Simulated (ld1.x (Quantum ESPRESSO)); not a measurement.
**Iodine: generating and testing a PAW potential**

Do these settings give a usable potential? It is generated, then checked for transferability, scattering, ghosts and hardness.

Program: ld1.x (Quantum ESPRESSO) 7.5. Reference atom: PBE, scalar-relativistic, spherical and spin-unpolarised. All values are calculated.

## 1. Starting point

Typed settings, in words:

```
element                 : iodine (I, Z = 53)
type                    : PAW
frozen core             : [Ar] 3d10
valence charge          : 25
reference configuration : 4s2 4p6 4d10 5s2 5p5
partial waves           : 4s (bound): rcut 1.05, rcutus 1.45 bohr; 5s (bound): rcut 1.05, rcutus 1.45 bohr; 4p (bound): rcut 1.05, rcutus 1.20 bohr; 5p (bound): rcut 1.05, rcutus 1.20 bohr; 4d (bound): rcut 1.25, rcutus 1.35 bohr; 4d channel at -3.3 Ry: rcut 1.25, rcutus 1.35 bohr
local potential         : all-electron potential smoothed inside 0.95 bohr (lloc = -1)
core correction         : Bessel-smoothed model core, default radius (core density twice the valence density)
augmentation charge     : BESSEL, radius 1.00 bohr
```

The outer shells as boxes (Hund's rule for the drawing; the calculation is spin-unpolarised):

```
[Ar] core
3d [↑↓][↑↓][↑↓][↑↓][↑↓]
4s [↑↓]
4p [↑↓][↑↓][↑↓]
4d [↑↓][↑↓][↑↓][↑↓][↑↓]
5s [↑↓]
5p [↑↓][↑↓][↑ ]
```

An earlier all-electron run gives the scale for the radii.

All-electron outer shells of the reference configuration (PBE, scalar-relativistic, ld1.x):

```csv
shell,level (eV),outermost node (bohr),outermost maximum (bohr)
3p,-859.35,0.13,0.28
3d,-605.97,–,0.23
4s,-180.60,0.37,0.68
4p,-127.57,0.37,0.72
4d,-50.28,0.35,0.78
5s,-17.41,0.88,1.70
5p,-7.09,0.96,2.02
```

## 2. Generating the potential

Contents of I.in:

```
 &input
   title='I', zed=53., rel=1, dft='PBE', iswitch=3,
   config='[Kr] 4d10 5s2 5p5',
   nld=3, rlderiv=1.60, eminld=-15.0, emaxld=5.0, deld=0.04
 /
 &inputp
   pseudotype=3, lpaw=.true., tm=.true., lloc=-1, rcloc=0.95,
   nlcc=.true., new_core_ps=.true.,
   which_augfun='BESSEL', rmatch_augfun=1.00,
   file_pseudopw='I.UPF', file_wfcaegen='ae.wfc', file_wfcncgen='nc.wfc', file_beta='beta', file_chi='chi', file_wfcusgen='us.wfc'
 /
6
4S  1  0   2.00   0.00  1.05  1.45  0.0
5S  2  0   2.00   0.00  1.05  1.45  0.0
4P  2  1   6.00   0.00  1.05  1.20  0.0
5P  3  1   5.00   0.00  1.05  1.20  0.0
4D  3  2  10.00   0.00  1.25  1.35  0.0
4D  3  2   0.00  -3.30  1.25  1.35  0.0
 &test
   configts(1)='4s2 4p6 4d10 5s2 5p5'
 /
```

Started as:

```sh
$ ld1.x < I.in > I.out
```

What the program wrote to I.out (without the banner and most projector matrices):

```text
     Program LD1 v.7.5
     --------------------------- All-electron run ----------------------------

     I
     scalar relativistic calculation

     atomic number is 53.00
     dft =PBE   lsd =0 sic =0 latt =0  beta=0.20 tr2=1.0E-14
     Exchange-correlation= PBE
                           (   1   4   3   4   0   0   0)
     mesh =1247 r(mesh) =  99.95380 a.u. xmin = -7.00 dx = 0.01250
     1 Ry =  13.60569312 eV, c = 137.03599908

     n l     nl                  e(Ry)          e(Ha)          e(eV)
     1 0     1S 1( 2.00)     -2424.3583     -1212.1792    -32985.0753
     2 0     2S 1( 2.00)      -374.5694      -187.2847     -5096.2757
     2 1     2P 1( 6.00)      -336.1798      -168.0899     -4573.9590
     3 0     3S 1( 2.00)       -75.5998       -37.7999     -1028.5883
     3 1     3P 1( 6.00)       -63.1611       -31.5805      -859.3504
     4 0     4S 1( 2.00)       -13.2735        -6.6367      -180.5947
     4 1     4P 1( 6.00)        -9.3762        -4.6881      -127.5694
     3 2     3D 1(10.00)       -44.5378       -22.2689      -605.9680
     4 2     4D 1(10.00)        -3.6954        -1.8477       -50.2791
     5 0     5S 1( 2.00)        -1.2794        -0.6397       -17.4072
     5 1     5P 1( 5.00)        -0.5208        -0.2604        -7.0858

     final scf error:  6.9E-15 reached in  24 iterations

     Etot =  -14232.800439 Ry,   -7116.400219 Ha, -193647.115053 eV

     Ekin =   14939.887313 Ry,    7469.943657 Ha,  203267.522078 eV
     Encl =  -34438.631382 Ry,  -17219.315691 Ha, -468561.450163 eV
     Eh   =    5627.968328 Ry,    2813.984164 Ha,   76572.409982 eV
     Exc  =    -362.024698 Ry,    -181.012349 Ha,   -4925.596949 eV

     normalization and overlap integrals

     s(1S/1S) =  1.000000  <r> =   0.0272  <r2> =    0.0010  r(max) =   0.0175
     s(2S/2S) =  1.000000  <r> =   0.1172  <r2> =    0.0162  r(max) =   0.0995
     s(2P/2P) =  1.000000  <r> =   0.1025  <r2> =    0.0128  r(max) =   0.0794
     s(3S/3S) =  1.000000  <r> =   0.3141  <r2> =    0.1127  r(max) =   0.2843
     s(3P/3P) =  1.000000  <r> =   0.3121  <r2> =    0.1130  r(max) =   0.2807
     s(4S/4S) =  1.000000  <r> =   0.7400  <r2> =    0.6185  r(max) =   0.6820
     s(4P/4P) =  1.000000  <r> =   0.7920  <r2> =    0.7147  r(max) =   0.7169
     s(3D/3D) =  1.000000  <r> =   0.2886  <r2> =    0.0986  r(max) =   0.2327
     s(4D/4D) =  1.000000  <r> =   0.9213  <r2> =    0.9944  r(max) =   0.7825
     s(5S/5S) =  1.000000  <r> =   1.9657  <r2> =    4.3827  r(max) =   1.6984
     s(5P/5P) =  1.000000  <r> =   2.4752  <r2> =    7.0926  r(max) =   2.0233

     ------------------------ End of All-electron run ------------------------

     --------------------- Generating PAW atomic setup --------------------

      Generating local potential from pseudized AE potential:
      Matching radius rcloc =   0.9500

      Local pseudo, rcloc= 0.956 Estimated cut-off energy=    27.18 Ry

      Computing core charge for nlcc:

       r > 0.48 : true rho core
      Core charge pseudized with two Bessel functions
      Integrated core pseudo-charge :  18.82
      Wfc-us  4S rcutus= 1.462  Estimated cut-off energy=    27.40 Ry
      Wfc-us  5S rcutus= 1.462  Estimated cut-off energy=    56.03 Ry
      Wfc-us  4P rcutus= 1.197  Estimated cut-off energy=    59.51 Ry
      Wfc-us  5P rcutus= 1.197  Estimated cut-off energy=   109.14 Ry
      Wfc-us  4D rcutus= 1.356  Estimated cut-off energy=    65.10 Ry
      Wfc-us  4D rcutus= 1.356  Estimated cut-off energy=    68.06 Ry

     Required augmentation: BESSEL   radius:    1.000000
     Suggested rho cutoff for augmentation:  98.36 Ry

     Estimated PAW energy = -902.970316 Ryd

     The PAW screened D coefficients
    13.56765    22.07583     0.00000     0.00000     0.00000     0.00000
    22.07583    22.68620     0.00000     0.00000     0.00000     0.00000
     0.00000     0.00000     6.70099     5.22089     0.00000     0.00000
     0.00000     0.00000     5.22089     2.59196     0.00000     0.00000
     0.00000     0.00000     0.00000     0.00000    -0.95669    -0.49648
     0.00000     0.00000     0.00000     0.00000    -0.49648    -0.25630

     The PAW descreened D coefficients (US)
    14.31514     2.20910     0.00000     0.00000     0.00000     0.00000
     2.20910    -1.05477     0.00000     0.00000     0.00000     0.00000
     0.00000     0.00000     4.64419    -1.01375     0.00000     0.00000
     0.00000     0.00000    -1.01375    -2.05895     0.00000     0.00000
     0.00000     0.00000     0.00000     0.00000    10.25441     5.69676
     0.00000     0.00000     0.00000     0.00000     5.69676     3.16427

     ------------------- End of pseudopotential generation -------------------

     [... the all-electron block is printed once more ...]


     Computing logarithmic derivative in   1.60557
     Computing logarithmic derivative in   1.60557
     Computing the partial wave expansion
     R is outside the sphere for l=    0 j= 0.00
     R is outside the sphere for l=    0 j= 0.00
     R is outside the sphere for l=    1 j= 0.00
     R is outside the sphere for l=    1 j= 0.00
     R is outside the sphere for l=    2 j= 0.00
     R is outside the sphere for l=    2 j= 0.00

     ---------------------- Testing the pseudopotential ----------------------

     I
     scalar relativistic calculation

     atomic number is 53.00   valence charge is 25.00
     dft = SLA  PW   PBX  PBC   lsd =0 sic =0 latt =0  beta=0.20 tr2=1.0E-14
     mesh =1247 r(mesh) =  99.95380 xmin = -7.00 dx = 0.01250

     n l     nl             e AE (Ry)        e PS (Ry)    De AE-PS (Ry)
     1 0     4S   1( 2.00)      -13.27346      -13.27291       -0.00055
     2 1     4P   1( 6.00)       -9.37618       -9.37560       -0.00058
     3 2     4D   1(10.00)       -3.69545       -3.69497       -0.00047
     2 0     5S   1( 2.00)       -1.27940       -1.27944        0.00003
     3 1     5P   1( 5.00)       -0.52079       -0.52073       -0.00007

     eps = 7.2E-16  iter = 12

     Etot =  -14232.800439 Ry,   -7116.400219 Ha, -193647.115053 eV
     Etotps =  -902.970220 Ry,    -451.485110 Ha,  -12285.535711 eV

     Ekin =     762.079464 Ry,     381.039732 Ha,   10368.619318 eV
     Encl =   -1788.554529 Ry,    -894.277264 Ha,  -24334.524054 eV
     Ehrt =     485.530110 Ry,     242.765055 Ha,    6605.973677 eV
     Ecxc =    -362.025265 Ry,    -181.012632 Ha,   -4925.604652 eV
     (Ecc =    -112.359288 Ry,     -56.179644 Ha,   -1528.725999 eV)

     ---------------------- End of pseudopotential test ----------------------
```

It took 2.3 s on 1 thread of Neoverse-V1, shared host. (Generation and the later configuration tests together.)

All-electron and pseudo partial waves u(r) = r·R(r), from the program's wave files:

| r (bohr) | 5s AE | 5s PS |
| --- | --- | --- |
| 0.072 | 0.1847 | 0.3328 |
| 0.145 | -0.0523 | 0.6439 |
| 0.217 | -0.2706 | 0.9013 |
| 0.290 | -0.2030 | 1.0935 |
| 0.362 | 0.0122 | 1.2036 |
| 0.435 | 0.2308 | 1.2306 |
| 0.507 | 0.3720 | 1.1774 |
| 0.580 | 0.4217 | 1.0530 |
| 0.652 | 0.3893 | 0.8762 |
| 0.725 | 0.2970 | 0.6608 |
| 0.798 | 0.1682 | 0.4286 |
| 0.870 | 0.0247 | 0.2005 |
| 0.942 | -0.1211 | -0.0124 |
| 1.015 | -0.2615 | -0.2029 |
| 1.088 | -0.3885 | -0.3627 |
| 1.160 | -0.4976 | -0.4897 |
| 1.232 | -0.5895 | -0.5891 |
| 1.305 | -0.6653 | -0.6663 |
| 1.378 | -0.7244 | -0.7247 |
| 1.450 | -0.7679 | -0.7679 |
| 1.522 | -0.7983 | -0.7983 |
| 1.595 | -0.8174 | -0.8174 |
| 1.668 | -0.8262 | -0.8262 |
| 1.740 | -0.8263 | -0.8263 |
| 1.812 | -0.8193 | -0.8193 |
| 1.885 | -0.8062 | -0.8062 |

## 3. Configuration tests

Contents of I.test.in:

```
 &input
   title='I', zed=53., rel=1, dft='PBE', iswitch=2,
   config='[Kr] 4d10 5s2 5p5'
 /
 &test
   file_pseudo='I.UPF', nconf=8,
   configts(1)='4s2 4p6 4d10 5s2 5p5',
   configts(2)='4s2 4p6 4d10 5s2 5p4',
   configts(3)='4s2 4p6 4d10 5s2 5p3',
   configts(4)='4s2 4p6 4d10 5s2 5p2',
   configts(5)='4s2 4p6 4d9 5s2 5p6',
   configts(6)='4s2 4p5 4d10 5s2 5p5',
   configts(7)='4s2 4p6 4d9 5s2 5p5',
   configts(8)='4s2 4p6 4d10 5s1 5p5'
 /
```

Started as:

```sh
$ ld1.x < I.test.in > I.test.out
```

I.test.out, the pseudopotential blocks:

```text
     ---------------------- Testing the pseudopotential ----------------------

     I
     scalar relativistic calculation

     atomic number is 53.00   valence charge is 25.00
     dft =SLA  PW   PBX  PBC   lsd =0 sic =0 latt =0  beta=0.20 tr2=1.0E-14
     mesh =1247 r(mesh) =  99.95380 xmin = -7.00 dx = 0.01250

     n l     nl             e AE (Ry)        e PS (Ry)    De AE-PS (Ry)
     1 0     4S   1( 2.00)      -13.27346      -13.27291       -0.00055
     2 1     4P   1( 6.00)       -9.37618       -9.37560       -0.00058
     3 2     4D   1(10.00)       -3.69545       -3.69497       -0.00047
     2 0     5S   1( 2.00)       -1.27940       -1.27944        0.00003
     3 1     5P   1( 5.00)       -0.52079       -0.52073       -0.00007

     eps = 6.5E-16  iter = 12

     Etot =  -14232.800439 Ry,   -7116.400219 Ha, -193647.115053 eV
     Etotps =  -902.970220 Ry,    -451.485110 Ha,  -12285.535711 eV

     Ekin =     762.079464 Ry,     381.039732 Ha,   10368.619318 eV
     Encl =   -1788.554529 Ry,    -894.277264 Ha,  -24334.524053 eV
     Ehrt =     485.530110 Ry,     242.765055 Ha,    6605.973677 eV
     Ecxc =    -362.025265 Ry,    -181.012632 Ha,   -4925.604652 eV
     (Ecc =    -112.359288 Ry,     -56.179644 Ha,   -1528.725999 eV)

     ---------------------- End of pseudopotential test ----------------------

     ---------------------- Testing the pseudopotential ----------------------

     I
     [...]
     n l     nl             e AE (Ry)        e PS (Ry)    De AE-PS (Ry)
     1 0     4S   1( 2.00)      -13.97663      -13.97615       -0.00048
     2 1     4P   1( 6.00)      -10.07894      -10.07745       -0.00149
     3 2     4D   1(10.00)       -4.39627       -4.39530       -0.00098
     2 0     5S   1( 2.00)       -1.92933       -1.93013        0.00080
     3 1     5P   1( 4.00)       -1.12812       -1.12782       -0.00030

     eps = 8.3E-15  iter = 14

     Etot =  -14231.982320 Ry,   -7115.991160 Ha, -193635.983973 eV
     Etotps =  -902.152031 Ry,    -451.076016 Ha,  -12274.403686 eV
     dEtot_ae =       0.818119 Ry
     dEtot_ps =       0.818189 Ry,   Delta E=      -0.000070 Ry

     [...]
     ---------------------- End of pseudopotential test ----------------------

     ---------------------- Testing the pseudopotential ----------------------

     I
     [...]
     n l     nl             e AE (Ry)        e PS (Ry)    De AE-PS (Ry)
     1 0     4S   1( 2.00)      -14.77297      -14.77238       -0.00059
     2 1     4P   1( 6.00)      -10.87440      -10.87140       -0.00300
     3 2     4D   1(10.00)       -5.18798       -5.18610       -0.00188
     2 0     5S   1( 2.00)       -2.64620       -2.64822        0.00202
     3 1     5P   1( 3.00)       -1.79929       -1.79852       -0.00077

     eps = 3.8E-16  iter = 16

     Etot =  -14230.523651 Ry,   -7115.261826 Ha, -193616.137782 eV
     Etotps =  -900.693473 Ry,    -450.346736 Ha,  -12254.558989 eV
     dEtot_ae =       2.276787 Ry
     dEtot_ps =       2.276747 Ry,   Delta E=       0.000040 Ry

     [...]
     ---------------------- End of pseudopotential test ----------------------

     ---------------------- Testing the pseudopotential ----------------------

     I
     [...]
     n l     nl             e AE (Ry)        e PS (Ry)    De AE-PS (Ry)
     1 0     4S   1( 2.00)      -15.64677      -15.64575       -0.00102
     2 1     4P   1( 6.00)      -11.74675      -11.74148       -0.00527  !
     3 2     4D   1(10.00)       -6.05451       -6.05118       -0.00332
     2 0     5S   1( 2.00)       -3.41498       -3.41885        0.00387
     3 1     5P   1( 2.00)       -2.52054       -2.51894       -0.00160

     eps = 4.7E-15  iter = 16

     Etot =  -14228.368071 Ry,   -7114.184035 Ha, -193586.809613 eV
     Etotps =  -898.538442 Ry,    -449.269221 Ha,  -12225.238299 eV
     dEtot_ae =       4.432368 Ry
     dEtot_ps =       4.431778 Ry,   Delta E=       0.000590 Ry

     [...]
     ---------------------- End of pseudopotential test ----------------------

     ---------------------- Testing the pseudopotential ----------------------

     I
     [...]
     n l     nl             e AE (Ry)        e PS (Ry)    De AE-PS (Ry)
     1 0     4S   1( 2.00)      -13.83157      -13.82839       -0.00319
     2 1     4P   1( 6.00)       -9.90849       -9.90334       -0.00515  !
     3 2     4D   1( 9.00)       -4.16832       -4.16502       -0.00330
     2 0     5S   1( 2.00)       -1.41343       -1.41497        0.00154
     3 1     5P   1( 6.00)       -0.59878       -0.59848       -0.00031

     eps = 6.1E-15  iter = 19

     Etot =  -14229.429642 Ry,   -7114.714821 Ha, -193601.253019 eV
     Etotps =  -899.599816 Ry,    -449.799908 Ha,  -12239.679032 eV
     dEtot_ae =       3.370797 Ry
     dEtot_ps =       3.370404 Ry,   Delta E=       0.000394 Ry

     [...]
     ---------------------- End of pseudopotential test ----------------------

     ---------------------- Testing the pseudopotential ----------------------

     I
     [...]
     n l     nl             e AE (Ry)        e PS (Ry)    De AE-PS (Ry)
     1 0     4S   1( 2.00)      -14.64197      -14.63718       -0.00479
     2 1     4P   1( 5.00)      -10.71152      -10.70075       -0.01077  !
     3 2     4D   1(10.00)       -4.95516       -4.94837       -0.00679  !
     2 0     5S   1( 2.00)       -2.09515       -2.10085        0.00570  !
     3 1     5P   1( 5.00)       -1.23657       -1.23520       -0.00137

     eps = 2.2E-15  iter = 25

     Etot =  -14222.775261 Ry,   -7111.387630 Ha, -193510.715557 eV
     Etotps =  -892.943566 Ry,    -446.471783 Ha,  -12149.116132 eV
     dEtot_ae =      10.025178 Ry
     dEtot_ps =      10.026654 Ry,   Delta E=      -0.001476 Ry

     [...]
     ---------------------- End of pseudopotential test ----------------------

     ---------------------- Testing the pseudopotential ----------------------

     I
     [...]
     n l     nl             e AE (Ry)        e PS (Ry)    De AE-PS (Ry)
     1 0     4S   1( 2.00)      -14.56003      -14.55680       -0.00324
     2 1     4P   1( 6.00)      -10.63643      -10.63002       -0.00641  !
     3 2     4D   1( 9.00)       -4.89422       -4.89019       -0.00403
     2 0     5S   1( 2.00)       -2.08844       -2.09115        0.00271
     3 1     5P   1( 5.00)       -1.23376       -1.23305       -0.00070

     eps = 2.2E-15  iter = 23

     Etot =  -14228.519390 Ry,   -7114.259695 Ha, -193588.868420 eV
     Etotps =  -898.689775 Ry,    -449.344887 Ha,  -12227.297291 eV
     dEtot_ae =       4.281049 Ry
     dEtot_ps =       4.280445 Ry,   Delta E=       0.000604 Ry

     [...]
     ---------------------- End of pseudopotential test ----------------------

     ---------------------- Testing the pseudopotential ----------------------

     I
     [...]
     n l     nl             e AE (Ry)        e PS (Ry)    De AE-PS (Ry)
     1 0     4S   1( 2.00)      -14.07947      -14.07702       -0.00245
     2 1     4P   1( 6.00)      -10.18083      -10.18190        0.00107
     3 2     4D   1(10.00)       -4.49403       -4.49400       -0.00003
     2 0     5S   1( 1.00)       -1.98438       -1.98185       -0.00253
     3 1     5P   1( 5.00)       -1.17158       -1.17192        0.00034

     eps = 9.8E-15  iter = 12

     Etot =  -14231.175313 Ry,   -7115.587657 Ha, -193625.004094 eV
     Etotps =  -901.346288 Ry,    -450.673144 Ha,  -12263.440996 eV
     dEtot_ae =       1.625126 Ry
     dEtot_ps =       1.623932 Ry,   Delta E=       0.001194 Ry

     [...]
     ---------------------- End of pseudopotential test ----------------------
```

The tests as a table, with energies relative to 4s2 4p6 4d10 5s2 5p5.

```tsv
valence configuration	charge	ΔE all-electron (eV)	error AE − PS (meV)
4s2 4p6 4d10 5s2 5p4	+1	11.131	-1.0
4s2 4p6 4d10 5s2 5p3	+2	30.977	+0.5
4s2 4p6 4d10 5s2 5p2	+3	60.305	+8.0
4s2 4p6 4d9 5s2 5p6	0	45.862	+5.4
4s2 4p5 4d10 5s2 5p5	+1	136.399	-20
4s2 4p6 4d9 5s2 5p5	+1	58.247	+8.2
4s2 4p6 4d10 5s1 5p5	+1	22.111	+16
```

## 4. Does it scatter like the atom?

Taken from the files of the generation run. The phase is arctan(r·u′/u) with u = r·R, unwrapped, with energies in Ry. A pole is an energy at which the radial function vanishes at the test radius. The pseudo phase is shifted by a multiple of π to meet the all-electron one at the reference energy. Levels narrower than the energy grid can be missing from the poles. The last column is the largest difference on the grid between −1 and +1 Ry.

```tsv
channel	radius (bohr)	reference (Ry)	poles AE	poles PS	window around the reference with phases within 0.05 rad (Ry)	largest difference near zero (rad)
s	1.61	-1.28	-13.11	-13.11, 4.07	below 2.7	0.021
p	1.61	-0.52	-9.07	-9.07	the whole range	0.000
d	1.61	-3.70	-2.93	-2.93	below 4.5	0.002
```

Phases (rad) along the scan:

```
E (Ry)    s AE    s PS    p AE    p PS
-15.00   1.354   1.353   1.383   1.383
-14.04   1.286   1.285   1.371   1.371
-13.08  -1.590  -1.590   1.357   1.357
-12.12  -1.728  -1.729   1.335   1.335
-11.16  -1.760  -1.760   1.295   1.295
-10.20  -1.781  -1.782   1.147   1.147
 -9.24  -1.801  -1.803  -1.483  -1.482
 -8.28  -1.824  -1.825  -1.707  -1.707
 -7.32  -1.851  -1.852  -1.761  -1.761
 -6.36  -1.885  -1.887  -1.797  -1.796
 -5.40  -1.930  -1.932  -1.830  -1.830
 -4.44  -1.995  -1.997  -1.868  -1.867
 -3.48  -2.096  -2.098  -1.915  -1.915
 -2.52  -2.273  -2.275  -1.980  -1.980
 -1.56  -2.628  -2.629  -2.078  -2.078
 -0.60  -3.296  -3.299  -2.246  -2.246
  0.36  -3.935  -3.950  -2.572  -2.572
  1.32  -4.265  -4.291  -3.192  -3.191
  2.28  -4.433  -4.472  -3.849  -3.848
  3.24  -4.530  -4.597  -4.211  -4.210
  4.20  -4.594  -4.738  -4.394  -4.393
```

## 5. Plane-wave convergence, by spherical Bessel functions

A separate test, outside the generator: the pseudo-atom's Hamiltonian at the reference potential is diagonalised in spherical Bessel functions j_l(qr) that vanish at 20 bohr, with q² up to the cutoff.

All-electron valence levels (Ry): 4s -13.2735, 5s -1.2794, 4p -9.3762, 5p -0.5208, 4d -3.6955. The lowest levels of each channel (Ry) by cutoff; the last column sums, over occupied levels, occupation times the distance from the level at 400 Ry. A positive value at high cutoff is not a bound level.

```
cutoff (Ry)      s #1     s #2     p #1     p #2     d #1    f #1  Σ f·Δε (mRy)
          8  -12.2781  -0.6703  -4.6501  -0.0870  -0.1951  0.1154       68739.2
         15  -13.0955  -0.9173  -7.6142  -0.2509  -1.0358  0.1154       39598.9
         30  -13.2718  -1.1859  -9.1640  -0.4076  -3.0601  0.1154        8383.8
         45  -13.2729  -1.2729  -9.3561  -0.4611  -3.6479  0.1154         909.7
         60  -13.2734  -1.2787  -9.3742  -0.4902  -3.6937  0.1154         185.6
         90  -13.2735  -1.2793  -9.3756  -0.5195  -3.6950  0.1154          15.6
        100  -13.2735  -1.2794  -9.3760  -0.5203  -3.6953  0.1154           6.5
        140  -13.2735  -1.2794  -9.3761  -0.5207  -3.6954  0.1154           2.3
        160  -13.2735  -1.2794  -9.3762  -0.5208  -3.6955  0.1154           0.9
        200  -13.2735  -1.2795  -9.3762  -0.5208  -3.6955  0.1154           0.5
        400  -13.2735  -1.2795  -9.3763  -0.5209  -3.6955  0.1154           0.0
```

The sum stays within 10 mRy from 100 Ry and within 1 mRy from 160 Ry. The sum leaves out empty levels, which can need more. Ghost test: no level below the all-electron spectrum of its channel (s, p, d, f tested).

## 6. Outcome

| quantity | value |
| --- | --- |
| cutoffs for 10 and 1 mRy, occupied levels | 100 Ry and 160 Ry |
| bound ghosts | none found |
| largest test error (AE − PS) | -20 meV, for 4s2 4p5 4d10 5s2 5p5 |
| largest phase difference near zero energy, channels read | 0.021 rad |
| lowest eigenvalue of the overlap (Bessel basis) | 0.024 (p) |

**Reading.** By total energies transferability is good: the largest error is 20 meV on 136.4 eV, for 4s2 4p5 4d10 5s2 5p5. It counts as hard, with 100 Ry needed at the looser tolerance. No bound ghost shows below the valence levels. Near zero energy the phases of the channels with partial waves agree within 0.021 rad. These are tests on the free atom; a crystal test is still owed.
